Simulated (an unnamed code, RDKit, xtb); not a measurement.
# C3H11BrSi2: which of the isomers drawn lies lowest?

Which of a sample of isomers of C3H11BrSi2 is the most stable in the gas at 298.15 K, and what are its properties? The sample is small against all isomers, and the most stable one of this formula need not be in it.

Plan: many cheap relaxations first (GFN2-xTB), then density-functional screening, relaxation at PBE0-D3(BJ)/def2-SVP, vibrations (at GFN2-xTB) and a final energy. The numbers are computed, not measured.

**1. Drawing up candidates**

Isomers were taken from a list of plausible structures; this is a sample, not all of them. That gives 7 candidates.

```csv
label,SMILES,spin
c003,C[SiH2][C@H](Br)C[SiH3],singlet
c107,C[C@@H]([SiH3])[SiH2]CBr,singlet
c188,CC(C)[Si@H]([SiH3])Br,singlet
c192,C[SiH2]C[C@H]([SiH3])Br,singlet
c281,[SiH3]CCC[SiH2]Br,singlet
c474,CC[Si@H](C)[SiH2]Br,singlet
c746,CCC[Si@H]([SiH3])Br,singlet
```

Candidates are built by distance geometry, with a force field where one applies, in up to four conformers (letters a to d).

**2. Cheap relaxation of all starts**

All 27 starts are relaxed the same way. One of them, c188b (taken from a list of plausible isomers, embedded by distance geometry and MMFF94), in full:

start.xyz reads:

```xyz
17
c188b
C     -0.649699    -0.809300     1.049404
C     -0.001177     0.419927     1.789458
C     -1.001952     1.531744     1.834386
Br     3.080366    -0.908157     1.663953
Si     1.769631     0.855965     1.266291
Si     1.842139     1.476020    -0.911412
H     -1.647326    -1.015151     1.458317
H     -0.021793    -1.674617     1.037287
H     -0.836063    -0.467204    -0.031008
H      0.069117     0.024159     2.867008
H     -1.190000     1.970182     0.830620
H     -0.623184     2.396647     2.418847
H     -1.934608     1.286448     2.266047
H      2.204960     1.964444     2.098511
H      0.951427     2.626483    -1.203996
H      3.198258     1.812608    -1.351193
H      1.383237     0.298460    -1.767096
```

Launch:

```sh
$ xtb start.xyz --gfn 2 --opt
```

What it wrote (excerpt; [...] marks lines left out):

```text
* xtb version 6.7.1
[...]
          :  # basis functions                  53          :
[...]
          :  # electrons                        38          :
[...]
          :  Hamiltonian                  GFN2-xTB          :
[...]
          :  net charge                          0          :
          :  unpaired electrons                  0          :
[...]
   *** convergence criteria satisfied after 16 iterations ***
[...]
   *** GEOMETRY OPTIMIZATION CONVERGED AFTER 9 ITERATIONS ***
[...]
   *** convergence criteria satisfied after 3 iterations ***
[...]
         ::                     SUMMARY                     ::
         :::::::::::::::::::::::::::::::::::::::::::::::::::::
         :: total energy             -19.612299288328 Eh    ::
         :: gradient norm              0.000545056530 Eh/a0 ::
         :: HOMO-LUMO gap              4.233288002302 eV    ::
         ::.................................................::
         :: SCC energy               -19.817846101797 Eh    ::
         :: -> isotropic ES            0.030308429849 Eh    ::
         :: -> anisotropic ES         -0.000035193349 Eh    ::
         :: -> anisotropic XC         -0.005305500271 Eh    ::
         :: -> dispersion             -0.014171808884 Eh    ::
         :: repulsion energy           0.205546813469 Eh    ::
         :: add. restraining           0.000000000000 Eh    ::
         :: total charge              -0.000000000000 e     ::
         :::::::::::::::::::::::::::::::::::::::::::::::::::::
[...]
        19        2.0000           -0.3853458             -10.4858 (HOMO)
        20                         -0.2297754              -6.2525 (LUMO)
[...]
     #   Z          covCN         q      C6AA      α(0)
     1   6          3.770    -0.101    22.460     6.754
     2   6          3.747    -0.110    22.676     6.792
     3   6          3.775    -0.100    22.444     6.750
     4  35          0.827    -0.270   192.350    22.361
     5  14          3.597     0.442    99.585    19.169
     6  14          3.696     0.385   100.060    19.159
     7   1          0.925     0.034     2.537     2.491
     8   1          0.925     0.036     2.501     2.473
     9   1          0.925     0.019     2.751     2.594
    10   1          0.924     0.024     2.681     2.560
    11   1          0.925     0.015     2.812     2.622
    12   1          0.925     0.017     2.774     2.604
    13   1          0.925     0.034     2.524     2.484
    14   1          0.917    -0.097     5.453     3.652
[...]
     #   Z sym  total        # sym  WBO       # sym  WBO       # sym  WBO
 ---------------------------------------------------------------------------
     1   6      3.996 --     2      1.024     9      0.988     8      0.987
                             7      0.982
     2   6      3.983 --     3      1.027     1      1.024    10      0.973
                             5      0.852
     3   6      3.996 --     2      1.027    12      0.992    11      0.991
                            13      0.982
     4  35      1.161 --     5      1.054
     5  14      3.685 --     4      1.054    14      0.876     2      0.852
                             6      0.815
     6  14      3.641 --    16      0.903    17      0.899    15      0.898
                             5      0.815
     7   1      0.999 --     1      0.982
     8   1      0.999 --     1      0.987
[...]
molecular dipole:
                 x           y           z       tot (Debye)
 q only:       -0.313       0.667      -0.425
   full:       -1.350       1.703      -0.634       5.755
molecular quadrupole (traceless):
[...]
          | TOTAL ENERGY              -19.612299288328 Eh   |
          | GRADIENT NORM               0.000545056530 Eh/α |
          | HOMO-LUMO GAP               4.233288002302 eV   |
           -------------------------------------------------
[...]
```

**3. The minima found**

27 of the 27 relaxations converged. 27 distinct structures remain, the lowest 22 here:

```
label  start             SMILES after     spin  energy (kcal/mol)
c281d  drawn        [SiH3]CCC[SiH2]Br  singlet                0.0
c281b  drawn        [SiH3]CCC[SiH2]Br  singlet                0.2
c281a  drawn        [SiH3]CCC[SiH2]Br  singlet                0.4
c281c  drawn        [SiH3]CCC[SiH2]Br  singlet                0.7
c188b  drawn    CC(C)[Si@H]([SiH3])Br  singlet                5.6
c746d  drawn      CCC[Si@H]([SiH3])Br  singlet                5.7
c746b  drawn      CCC[Si@H]([SiH3])Br  singlet                6.0
c188c  drawn    CC(C)[Si@H]([SiH3])Br  singlet                6.1
c188a  drawn    CC(C)[Si@H]([SiH3])Br  singlet                6.2
c746a  drawn      CCC[Si@H]([SiH3])Br  singlet                6.7
c746c  drawn      CCC[Si@H]([SiH3])Br  singlet                7.0
c474d  drawn      CC[Si@H](C)[SiH2]Br  singlet               10.2
c474b  drawn      CC[Si@H](C)[SiH2]Br  singlet               10.3
c474c  drawn      CC[Si@H](C)[SiH2]Br  singlet               10.6
c474a  drawn      CC[Si@H](C)[SiH2]Br  singlet               10.8
c003c  drawn  C[SiH2][C@H](Br)C[SiH3]  singlet               36.4
c192d  drawn  C[SiH2]C[C@H]([SiH3])Br  singlet               36.5
c003a  drawn  C[SiH2][C@H](Br)C[SiH3]  singlet               36.6
c192b  drawn  C[SiH2]C[C@H]([SiH3])Br  singlet               36.8
c192a  drawn  C[SiH2]C[C@H]([SiH3])Br  singlet               36.8
c003b  drawn  C[SiH2][C@H](Br)C[SiH3]  singlet               36.9
c003d  drawn  C[SiH2][C@H](Br)C[SiH3]  singlet               37.0
```

**4. Screening with a density functional**

A choice of the minima (the low ones first, few conformers of a pattern, up to a cap) and the lowest that fell apart get a single point at r2SCAN-D4/def2-SVP on the tight-binding geometry, and one at HF/STO-3G for comparison. The lowest singlets are also tried as triplets at the same geometry (label ending in t). Within 30 kcal/mol but not screened, among others: c281a, c281c, c188a, c746a, c746c, c474c, c474a. The first, c281d:

input.yaml reads:

```yaml
crystal:
  periodic: [false, false, false]
  atoms:
    - symbol: C
      position_ang: [-0.550102, 1.029834, -0.913674]
    - symbol: C
      position_ang: [-0.058102, 1.545278, 0.436900]
    - symbol: C
      position_ang: [1.165639, 0.802028, 0.970681]
    - symbol: Br
      position_ang: [3.031220, 2.987661, -0.722109]
    - symbol: Si
      position_ang: [-1.014111, -0.816146, -0.951587]
    - symbol: Si
      position_ang: [2.699342, 0.869492, -0.138349]
    - symbol: H
      position_ang: [-1.767045, -1.152876, 0.258383]
    - symbol: H
      position_ang: [0.191880, -1.651581, -1.004990]
    - symbol: H
      position_ang: [-1.820902, -1.075490, -2.142954]
    - symbol: H
      position_ang: [0.204246, 1.237168, -1.677133]
    - symbol: H
      position_ang: [-1.426714, 1.617218, -1.196616]
    - symbol: H
      position_ang: [-0.868623, 1.455230, 1.166474]
    - symbol: H
      position_ang: [0.179595, 2.611084, 0.351103]
    - symbol: H
      position_ang: [0.904937, -0.244325, 1.141953]
    - symbol: H
      position_ang: [1.422439, 1.220446, 1.948803]
    - symbol: H
      position_ang: [3.902017, 0.492861, 0.594764]
    - symbol: H
      position_ang: [2.584862, 0.148772, -1.397966]
basis:
  gaussian: {orbitals: def2-SVP}
scf: {lower_state_search: off}
hamiltonian: {xc: {name: r2SCAN}, dispersion: d4}
```

Launch:

```sh
$ dft run input.yaml --threads 4 --pin off --max-ram 7830MiB --events-out events.jsonl --progress --plain --runs-dir runs
```

What it wrote (excerpt; [...] marks lines left out):

```text
Warning: RAYON_NUM_THREADS=4 ignored (pool sized by the plan → 4); use --threads N
Functional definition: r2SCAN
  name "r2SCAN"
[...]
1849 factors; their error is unknown
[...]
mean field -89073.78193406 eV, -3273.4011096987 hartree, gradient 6.5e-6 eV, S^2 0.000000; 0 other end points of the search recorded, 0 dependent functions left out
reference -89073.78194625 eV, -3273.4011101469 hartree; 46, 46 occupied and 119, 119 virtual orbitals, 1849 factors
Total energy: -89073.90915227 eV, -3273.4057848819 hartree
Checks for a lower state left out: stability, starts, cluster_reference, orbital_swaps, neighbouring_geometries, increment
```

Run time: 2.6 s. Hardware: 4 threads of Arm Neoverse V1, shared host; peak memory 0.25 GiB.

Relative energies in kcal/mol, each column from its lowest structure that stays in one piece:

```csv
label,SMILES,spin,GFN2-xTB,HF/STO-3G,r2SCAN-D4/def2-SVP
c474b,CC[Si@H](C)[SiH2]Br,singlet,10.3,0.0,0.0
c474d,CC[Si@H](C)[SiH2]Br,singlet,10.2,0.3,0.5
c746b,CCC[Si@H]([SiH3])Br,singlet,6.0,7.8,7.6
c188b,CC(C)[Si@H]([SiH3])Br,singlet,5.6,9.7,7.7
c188c,CC(C)[Si@H]([SiH3])Br,singlet,6.1,9.4,7.8
c746d,CCC[Si@H]([SiH3])Br,singlet,5.7,9.2,7.9
c281d,[SiH3]CCC[SiH2]Br,singlet,0.0,14.5,10.8
c281b,[SiH3]CCC[SiH2]Br,singlet,0.2,13.4,11.9
c474bt,CC[Si@H](C)[SiH2]Br,triplet,–,–,117.9
c746bt,CCC[Si@H]([SiH3])Br,triplet,–,–,131.0
```

Measured from c474b, GFN2-xTB misplaces c281b by 22 kcal/mol against r2SCAN-D4/def2-SVP, so minima dropped on its energies alone could hide the lowest isomer.

**5. Third filter: density-functional geometries**

4 candidates are relaxed at PBE0-D3(BJ)/def2-SVP (chosen among the lowest in one piece, one conformer a pattern). The first, c474b:

input.yaml reads:

```yaml
crystal:
  periodic: [false, false, false]
  atoms:
    - {symbol: C, position_ang: [2.071953, 2.513071, -0.255904]}
    - {symbol: C, position_ang: [0.583546, 2.189168, -0.184821]}
    - {symbol: C, position_ang: [-1.780613, 0.992648, 1.440721]}
    - {symbol: Br, position_ang: [0.212207, 4.462012, 3.234757]}
    - {symbol: Si, position_ang: [0.106988, 1.213971, 1.385395]}
    - {symbol: Si, position_ang: [0.842224, 2.311696, 3.294062]}
    - {symbol: H, position_ang: [2.368243, 3.157359, 0.570255]}
    - {symbol: H, position_ang: [2.669005, 1.604057, -0.210418]}
    - {symbol: H, position_ang: [2.311716, 3.029914, -1.183448]}
    - {symbol: H, position_ang: [0.017540, 3.122386, -0.232077]}
    - {symbol: H, position_ang: [0.302587, 1.613681, -1.069395]}
    - {symbol: H, position_ang: [0.754513, -0.112441, 1.345318]}
    - {symbol: H, position_ang: [-2.293281, 1.948636, 1.511557]}
    - {symbol: H, position_ang: [-2.146500, 0.490572, 0.549794]}
    - {symbol: H, position_ang: [-2.079410, 0.395708, 2.297735]}
    - {symbol: H, position_ang: [0.276366, 1.879565, 4.571363]}
    - {symbol: H, position_ang: [2.285673, 2.440475, 3.489423]}
basis:
  gaussian:
    orbitals: def2-SVP
hamiltonian:
  xc: {name: PBE0}
  dispersion: d3bj
scf:
  lower_state_search: "off"
relax:
  f_tol: 0.006
```

Launch:

```sh
$ dft run input.yaml --threads 4 --pin off --max-ram 7830MiB --events-out events.jsonl --progress --plain --runs-dir runs
```

What it wrote (excerpt; [...] marks lines left out):

```text
Warning: RAYON_NUM_THREADS=4 ignored (pool sized by the plan → 4); use --threads N
[...]
Functional definition: PBE0
  name "PBE0"
[...]
1772 factors; integrals over basis functions are off by at most 6.1e-4 eV
[...]
mean field -89059.26333666 eV, -3272.8675610854 hartree, gradient 5.9e-6 eV, S^2 0.000000; 0 other end points of the search recorded, 0 dependent functions left out
[...]
reference -89059.26337081 eV, -3272.8675623403 hartree; 46, 46 occupied and 119, 119 virtual orbitals, 1772 factors
relax step   1: F+E_penalty+E_count = -89059.70075424 eV  Δ(F+E_penalty+E_count) = +0.000e0 eV  max|allowed force component| = 8.438e-1 eV/Å  Δτ_max = 0.0000 Å  (15 SCF iters, accepted)
[...]
relax step   3: F+E_penalty+E_count = -89059.84314408 eV  Δ(F+E_penalty+E_count) = -3.555e-2 eV  max|allowed force component| = 1.311e-1 eV/Å  Δτ_max = 0.0674 Å  (18 SCF iters, accepted)
[...]
Atom 8 at     2.341130     3.061258    -1.157222 Å, force     0.000083    -0.000568     0.000325 eV/Å
Atom 9 at     0.011933     3.126813    -0.131049 Å, force     0.000531     0.000197    -0.000585 eV/Å
Atom 10 at     0.269885     1.640821    -1.046843 Å, force    -0.000252     0.000306    -0.000292 eV/Å
Atom 11 at     0.753650    -0.160361     1.335542 Å, force     0.000930    -0.000262     0.000413 eV/Å
Atom 12 at    -2.244004     1.995549     1.596455 Å, force     0.000475    -0.001461    -0.000425 eV/Å
Atom 13 at    -2.179409     0.550628     0.551153 Å, force     0.000376     0.000191     0.001362 eV/Å
Atom 14 at    -2.070508     0.375800     2.322256 Å, force     0.000284     0.000826    -0.000588 eV/Å
Atom 15 at     0.273422     1.813807     4.551841 Å, force     0.000065     0.001760     0.000327 eV/Å
Atom 16 at     2.317118     2.430991     3.413402 Å, force    -0.000884     0.005669     0.000881 eV/Å
Dipole moment:    -0.036661    -0.311705    -0.219173 e Å
Checks for a lower state left out: stability, starts, cluster_reference, orbital_swaps, neighbouring_geometries, increment
```

It took 35 s on 4 threads of Arm Neoverse V1, shared host; peak memory 0.5 GiB.

Energy change by step (eV): 0.0000, -0.1068, -0.1424, -0.1451, -0.1467, -0.1479, -0.1479, -0.1481, -0.1482, -0.1482, -0.1482.

After the run. Bond lengths: C1–C2 1.525 Å, C2–Si5 1.888 Å, C3–Si5 1.881 Å, Br4–Si6 2.254 Å, Si5–Si6 2.347 Å, C1–H7 1.102 Å, C1–H8 1.102 Å, C1–H9 1.101 Å, C2–H10 1.104 Å, C2–H11 1.104 Å, Si5–H12 1.501 Å, C3–H13 1.101 Å, C3–H14 1.101 Å, C3–H15 1.100 Å, Si6–H16 1.495 Å, Si6–H17 1.494 Å. Some angles: C1–C2–Si5 114.8°, C2–Si5–C3 111.5°, C2–Si5–Si6 107.7°, C3–Si5–Si6 108.3°, Br4–Si6–Si5 104.9°, C1–C2–H10 110.4°, C1–C2–H11 110.9°, Si5–C2–H10 106.9°, Si5–C2–H11 107.4°, C2–C1–H7 111.3°.

**6. After refinement**

```csv
label,spin,r2SCAN-D4/def2-SVP (kcal/mol),"PBE0-D3(BJ)/def2-SVP, relaxed (kcal/mol)",time
c474b,singlet,0.0,0.0,35 s
c188b,singlet,7.7,7.5,36 s
c746b,singlet,7.6,7.7,35 s
c281d,singlet,10.8,12.3,37 s
```

c474b: Bond lengths: C1–C2 1.525 Å, C2–Si5 1.888 Å, C3–Si5 1.881 Å, Br4–Si6 2.254 Å, Si5–Si6 2.347 Å, C1–H7 1.102 Å, C1–H8 1.102 Å, C1–H9 1.101 Å, C2–H10 1.104 Å, C2–H11 1.104 Å, Si5–H12 1.501 Å, C3–H13 1.101 Å, C3–H14 1.101 Å, C3–H15 1.100 Å, Si6–H16 1.495 Å, Si6–H17 1.494 Å. Some angles: C1–C2–Si5 114.8°, C2–Si5–C3 111.5°, C2–Si5–Si6 107.7°, C3–Si5–Si6 108.3°, Br4–Si6–Si5 104.9°, C1–C2–H10 110.4°, C1–C2–H11 110.9°, Si5–C2–H10 106.9°, Si5–C2–H11 107.4°, C2–C1–H7 111.3°.

c188b: Bond lengths: C1–C2 1.526 Å, C2–C3 1.529 Å, C2–Si5 1.893 Å, Br4–Si5 2.250 Å, Si5–Si6 2.346 Å, C1–H7 1.102 Å, C1–H8 1.100 Å, C1–H9 1.103 Å, C2–H10 1.106 Å, C3–H11 1.103 Å, C3–H12 1.101 Å, C3–H13 1.102 Å, Si5–H14 1.495 Å, Si6–H15 1.497 Å, Si6–H16 1.494 Å, Si6–H17 1.495 Å. Some angles: C1–C2–C3 112.4°, C1–C2–Si5 112.2°, C3–C2–Si5 109.6°, C2–Si5–Br4 109.4°, C2–Si5–Si6 113.2°, Br4–Si5–Si6 105.8°, C1–C2–H10 108.8°, C3–C2–H10 108.7°, Si5–C2–H10 104.8°, C2–C1–H7 110.8°.

c746b: Bond lengths: C1–C2 1.521 Å, C2–C3 1.529 Å, C3–Si5 1.881 Å, Br4–Si5 2.247 Å, Si5–Si6 2.344 Å, C1–H7 1.102 Å, C1–H8 1.101 Å, C1–H9 1.102 Å, C2–H10 1.105 Å, C2–H11 1.104 Å, C3–H12 1.104 Å, C3–H13 1.104 Å, Si5–H14 1.495 Å, Si6–H15 1.497 Å, Si6–H16 1.496 Å, Si6–H17 1.494 Å. Some angles: C1–C2–C3 113.0°, C2–C3–Si5 113.6°, C3–Si5–Br4 108.8°, C3–Si5–Si6 112.6°, Br4–Si5–Si6 106.3°, C1–C2–H10 109.3°, C1–C2–H11 109.4°, C3–C2–H10 109.6°, C3–C2–H11 109.7°, C2–C1–H7 111.1°.

c281d: Bond lengths: C1–C2 1.530 Å, C2–C3 1.530 Å, C1–Si5 1.890 Å, C3–Si6 1.879 Å, Br4–Si6 2.239 Å, Si5–H7 1.497 Å, Si5–H8 1.497 Å, Si5–H9 1.495 Å, C1–H10 1.105 Å, C1–H11 1.103 Å, C2–H12 1.103 Å, C2–H13 1.103 Å, C3–H14 1.106 Å, C3–H15 1.103 Å, Si6–H16 1.491 Å, Si6–H17 1.491 Å. Some angles: C1–C2–C3 115.0°, C2–C1–Si5 116.2°, C2–C3–Si6 116.3°, C3–Si6–Br4 109.0°, C1–C2–H12 109.4°, C1–C2–H13 108.9°, C3–C2–H12 108.8°, C3–C2–H13 108.5°, C2–C1–H10 110.6°, C2–C1–H11 109.4°.

**7. Harmonic analysis of the finalists**

The lowest few in one piece go on as finalists (c281d drops out). In this search the thermal terms come from GFN2-xTB at its own nearest minimum. The first, c474b:

start.xyz reads:

```xyz
17
c474b
C      2.093352     2.513299    -0.234727
C      0.603986     2.195310    -0.151961
C     -1.777022     1.006411     1.469542
Br     0.057214     4.437145     3.015876
Si     0.092590     1.187071     1.360766
Si     0.833180     2.336053     3.268290
H      2.416922     3.141970     0.610575
H      2.709318     1.599913    -0.219577
H      2.341130     3.061258    -1.157222
H      0.011933     3.126813    -0.131049
H      0.269885     1.640821    -1.046843
H      0.753650    -0.160361     1.335542
H     -2.244004     1.995549     1.596455
H     -2.179409     0.550628     0.551153
H     -2.070508     0.375800     2.322256
H      0.273422     1.813807     4.551841
H      2.317118     2.430991     3.413402
```

Launch:

```sh
$ xtb start.xyz --gfn 2 --ohess tight
```

What it wrote (excerpt; [...] marks lines left out):

```text
* xtb version 6.7.1
[...]
          :  # basis functions                  53          :
[...]
          :  # electrons                        38          :
[...]
          :  Hamiltonian                  GFN2-xTB          :
[...]
          :  net charge                          0          :
          :  unpaired electrons                  0          :
[...]
   *** convergence criteria satisfied after 16 iterations ***
[...]
   *** GEOMETRY OPTIMIZATION CONVERGED AFTER 22 ITERATIONS ***
[...]
   *** convergence criteria satisfied after 3 iterations ***
[...]
         ::                     SUMMARY                     ::
         :::::::::::::::::::::::::::::::::::::::::::::::::::::
         :: total energy             -19.604853651429 Eh    ::
         :: gradient norm              0.000097648895 Eh/a0 ::
         :: HOMO-LUMO gap              4.302081735211 eV    ::
         ::.................................................::
         :: SCC energy               -19.818228811623 Eh    ::
         :: -> isotropic ES            0.031939310417 Eh    ::
         :: -> anisotropic ES         -0.001403046413 Eh    ::
         :: -> anisotropic XC         -0.006677892055 Eh    ::
         :: -> dispersion             -0.013391883091 Eh    ::
         :: repulsion energy           0.213375160194 Eh    ::
         :: add. restraining           0.000000000000 Eh    ::
         :: total charge              -0.000000000000 e     ::
         :::::::::::::::::::::::::::::::::::::::::::::::::::::
[...]
        19        2.0000           -0.3825120             -10.4087 (HOMO)
        20                         -0.2244133              -6.1066 (LUMO)
[...]
molecular dipole:
                 x           y           z       tot (Debye)
 q only:        0.075      -0.948      -0.205
   full:        0.220      -2.257      -0.386       5.847
molecular quadrupole (traceless):
[...]
          | TOTAL ENERGY              -19.604853651449 Eh   |
          | TOTAL ENTHALPY            -19.464744201744 Eh   |
          | TOTAL FREE ENERGY         -19.514948298735 Eh   |
          | GRADIENT NORM               0.000097525009 Eh/α |
[...]
```

**8. Thermal terms of the finalists**

As xtb prints them, at 298.15 K, with its own treatment of low modes:

```
label                 SMILES     spin  lowest mode (cm⁻¹)  zero-point (kcal/mol)  G − E (kcal/mol)
c474b    CC[Si@H](C)[SiH2]Br  singlet                  15                   80.3              56.4
c188b  CC(C)[Si@H]([SiH3])Br  singlet                  23                   79.4              55.9
c746b    CCC[Si@H]([SiH3])Br  singlet                  35                   79.5              55.5
```

(Continued in part 2 of 2.)
